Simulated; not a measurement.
Write a Python script for the Python package of the program (0.2.0) that makes the interaction energy of a dimer with the counterpoise correction of BrHOSi, SMILES O[Si]Br. Use (for the species named): B3LYP, def2-SVP basis, multiplicity 1, D3BJ dispersion.

```yaml
atoms:
  - { symbol: O, position_ang: [-0.9040, 0.4323, -0.4460] }
  - { symbol: Si, position_ang: [-0.5383, -0.7846, 0.5403] }
  - { symbol: Br, position_ang: [1.6386, -0.7297, 0.6878] }
  - { symbol: H, position_ang: [-0.1408, 1.0217, -0.8024] }
```

Script `dimer.py`:
```python
import dft as az
import numpy as np

BASIS_SET = "def2-SVP"
XC = "b3lyp"
DISPERSION = "d3bj"

FIRST = [
    ("O", (-0.9179, 0.4474, -0.4409)),
    ("Si", (-0.5522, -0.7695, 0.5454)),
    ("Br", (1.6247, -0.7146, 0.6929)),
    ("H", (-0.1547, 1.0368, -0.7973)),
]
SECOND = [
    ("O", (4.1676, 1.1171, -2.7508)),
    ("Si", (4.964, 1.7161, -1.4882)),
    ("Br", (3.6038, 1.436, 0.1955)),
    ("H", (3.2409, 0.7006, -2.5941)),
]

def energy(atoms, ghosts=()):
    molecule = az.Crystal.molecule()
    for symbol, xyz in atoms:
        molecule = molecule.atom(symbol, xyz)
    calc = (
        molecule.calculation()
        .basis(gaussian=BASIS_SET)
        .functional(XC, dispersion=DISPERSION)
    )
    deck = calc.input()
    if ghosts:
        deck = deck.set(az.key.basis.gaussian.ghost_atoms, [{"symbol": s, "position_ang": list(xyz)} for s, xyz in ghosts])
    return az.Session.from_dict(deck).plan().execute().report["free_energy_ev"]


def main() -> None:
    direction = np.array([0.8876, 0.2761, -0.3688])
    print("shift (A)   counterpoise-corrected interaction (kcal/mol)")
    for shift in (-0.3, 0.0, 0.4, 1.0, 2.0):
        moved = [(s, tuple(np.round(np.array(xyz) + shift * direction, 4))) for s, xyz in SECOND]
        gain = energy(FIRST + moved) - energy(FIRST, moved) - energy(moved, FIRST)
        print(f"{shift:8.2f} {23.060548 * gain:14.3f}")


if __name__ == "__main__":
    main()
```

```console
$ python dimer.py
shift (A)   counterpoise-corrected interaction (kcal/mol)
   -0.30         23.794
    0.00          9.843
    0.40          2.076
    1.00         -0.525
    2.00         -0.396
```

Caveats:
- The dimer is a generated trial pose of unrelaxed monomers, not a minimum, so the figure is no binding energy, and the basis set is small.
- b3lyp holds the VWN-RPA fit, as in Gaussian; the form of ORCA and Turbomole is b3lyp5.
- Run time: 67 s on 1 thread of Arm Neoverse V2 (shared host), peak memory 0.46 GiB.
